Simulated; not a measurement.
# HoNb3I: what a guessed cell relaxes into

The task: take a trial cell of HoNb3I to zero force and stress.

Method: DFT PBE, scalar-relativistic, plane waves, PAW; 4f electrons in the core of a trivalent norm-conserving potential.

## 1. The starting structure

Symmetry: Cmmm, No. 65, orthorhombic system. Conventional cell: a = 6.269 Å, b = 6.945 Å, c = 4.416 Å, α = 90.00°, β = 90.00°, γ = 90.00°. Ho (site symmetry mmm) has 6 Nb at 2.21 to 2.34 Å in its first shell of neighbours. Around Nb (site symmetry 2/m) lie 2 Ho at 2.34 Å and 6 Nb at 3.13 to 3.22 Å and 4 I at 3.22 Å. I (site symmetry mmm) is surrounded by 12 Nb at 3.13 to 3.47 Å.

Structure file:

```
CELL_PARAMETERS angstrom
3.13447 -3.47245 0.00000
3.13447 3.47245 0.00000
0.00000 0.00000 4.41552
ATOMIC_POSITIONS crystal
Ho 0.00000 0.00000 0.00000
Nb 0.00000 0.00000 0.50000
Nb 0.00000 0.50000 0.00000
Nb 0.50000 0.00000 0.00000
I 0.50000 0.50000 0.50000
```

The cell is invented: species swapped into a database cell of NaIO3 (Cmmm, No. 65), with Ho on the Na sites and Nb on the O sites. Lengths come from tabulated atomic sizes and are only a guess.

## 2. Probe: one point on a coarse mesh

input.yaml

```yaml
crystal:
  lattice:
    - [3.13447396, -3.47245196, 0.0]
    - [3.13447396, 3.47245196, 0.0]
    - [0.0, 0.0, 4.41552005]
  atoms:
    - { symbol: Ho, position: [0.0, 0.0, 0.0] }
    - { symbol: Nb, position: [0.0, 0.0, 0.5] }
    - { symbol: Nb, position: [0.0, 0.5, 0.0] }
    - { symbol: Nb, position: [0.5, 0.0, 0.0] }
    - { symbol: I, position: [0.5, 0.5, 0.5] }
basis:
  ecutwfc: 690
kpoints:
  mp_grid: { grid: [4, 4, 4] }
hamiltonian:
  xc: pbe
  pseudopotentials:
    kind: paw
    paw: { Ho: "pseudopotentials/pbe/nc/lanthanide_3plus/Ho.nc.paw" }
scf:
  occupations: { method: gaussian, width: 0.1 }
  lower_state_search: "off"
output:
  forces: true
  stress: true
  eigenvalues: true
```

Started as:

```sh
dft run input.yaml --threads 1 --pin off --max-ram 2560MiB --backend cpu --events-out ev --progress --plain --runs-dir out
```

Standard output (excerpt; [...] marks lines left out):

```text
[...]
SCF converged after 10 iterations
Free energy (F): -22358.396191 eV
[...]
E sigma→0 (E₀):  -22358.385853 eV
Entropy (-TS):   -0.020677 eV (-4.135 meV/atom)
Fermi energy:    17.601618 eV
[...]
--- Forces (eV/Å), atoms counted from 1 ---
  atom   1  Ho     0.00000000     0.00000000     0.00000000
  atom   2  Nb     0.00000000     0.00000000     0.00000000
  atom   3  Nb     0.00000000     0.00000000     0.00000000
  atom   4  Nb     0.00000000    -0.00000000     0.00000000
  atom   5  I      0.00000000     0.00000000     0.00000000
[...]
--- Stress (GPa, compression-positive) ---
       28.202430       0.000000       0.000000
        0.000000      34.383139       0.000000
        0.000000       0.000000      37.467343
  P = ⅓ Tr σ = 33.3510 GPa (333.510 kbar)
--- Band table (eV; the first three rows and the last of 21) ---
[...]
```

Wall time 13 s (1 thread of Arm Neoverse V1, shared host); peak memory 0.46 GiB.

From the probe: pressure 33.4 GPa, largest force 0.00 eV/Å, gap on this mesh none (metal). A cheap, loose relaxation comes first.

(Part 1 of 3 ends here.)
